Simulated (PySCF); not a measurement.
# GeH3 (SMILES [GeH3]) at UHF/cc-pVQZ

Aim: the vertical ionisation energy of GeH3 at UHF/cc-pVQZ, from 2 runs. Input form: a Python script.

The results are computed with PySCF 2.14.0.

### 1 The molecule

The species is GeH3 (4 atoms), meant as a doublet with charge 0. As SMILES, `[GeH3]`. The shape is that of a PBE0-D4/def2-TZVP optimisation.

Bond lengths: Ge1–H2 1.539 Å, Ge1–H3 1.539 Å, Ge1–H4 1.539 Å. Angles: H2–Ge1–H3 111.1°, H2–Ge1–H4 111.1°, H3–Ge1–H4 111.1°.

### 2 The energy at UHF/cc-pVQZ

The input, input.py:

```python
from pyscf import gto, scf

molecule = gto.M(
    atom='''
Ge     0.405535    -0.237917    -0.471298
H      1.993661     0.207114     1.924308
H     -1.668250    -2.222129    -0.000189
H     -0.730946     2.252931    -1.452821
''',
    charge=0,
    max_memory=1860,
    spin=1,
    basis='cc-pvqz',
    verbose=3,
    unit='bohr',
)

hf = scf.UHF(molecule)
hf.conv_tol = 1e-10
hf.kernel()
if not hf.converged:
    hf = hf.newton().run(hf.mo_coeff, hf.mo_occ)

energy = hf.e_tot
print('Final energy', energy)
```

Started as:

```bash
$ OMP_NUM_THREADS=1 python input.py
```

Log:

```text
converged SCF energy = -2077.11212066935  <S^2> = 0.75515261  2S+1 = 2.005146
Final energy -2077.1121206693533
```

Run time: 16 s. Hardware: 1 thread of Intel Xeon Platinum 8488C (Sapphire Rapids), shared host; peak memory 0.72 GiB.

### 3 The singlet cation, same level

The input, calc.py:

```python
from pyscf import gto, scf

mol = gto.Mole()
mol.atom = '''
Ge   0.214600  -0.125900  -0.249400
H    1.055000   0.109600   1.018300
H   -0.882800  -1.175900  -0.000100
H   -0.386800   1.192200  -0.768800
'''
mol.max_memory = 1860
mol.verbose = 3
mol.basis = 'cc-pvqz'
mol.spin = 0
mol.charge = 1
mol.build()

mf = scf.RHF(mol)
mf.conv_tol = 1e-10
mf.kernel()
if not mf.converged:
    mf = mf.newton().run(mf.mo_coeff, mf.mo_occ)

etot = mf.e_tot
print('E = %.10f Eh' % etot)
```

Started as:

```bash
$ OMP_NUM_THREADS=1 python calc.py
```

Log:

```text
converged SCF energy = -2076.80770189345
E = -2076.8077018935 Eh
```

Wall time 9.6 s (1 thread of Intel Xeon Platinum 8488C (Sapphire Rapids), shared host); peak memory 0.72 GiB.

### 4 What came out

At UHF/cc-pVQZ:

| quantity | value |
| --- | --- |
| doublet GeH3: total energy | -2077.11212 Eh |
| doublet GeH3: dipole moment | 0.04 D |
| doublet GeH3: HOMO energy (highest over α and β) | -8.98 eV |
| doublet GeH3: LUMO energy (lowest over α and β) | 0.76 eV |
| doublet GeH3: ⟨S²⟩ | 0.755 |
| singlet cation: total energy | -2076.80770 Eh |
| singlet cation: HOMO energy | -20.07 eV |
| singlet cation: LUMO energy | -7.61 eV |
| singlet cation: HOMO–LUMO gap | 12.45 eV |
| vertical ionisation energy (to the singlet cation) | 8.284 eV |

In words: Removing an electron at fixed nuclei costs 8.28 eV (191 kcal/mol). Only the singlet of the ionised species was computed; a triplet could lie lower. Mulliken charges (doublet GeH3) run from -0.11 on H2 to +0.32 on Ge1; in a basis this large or diffuse they mean little. Mulliken charges (singlet cation) run from +0.04 on H2 to +0.88 on Ge1; in a basis this large or diffuse they mean little.
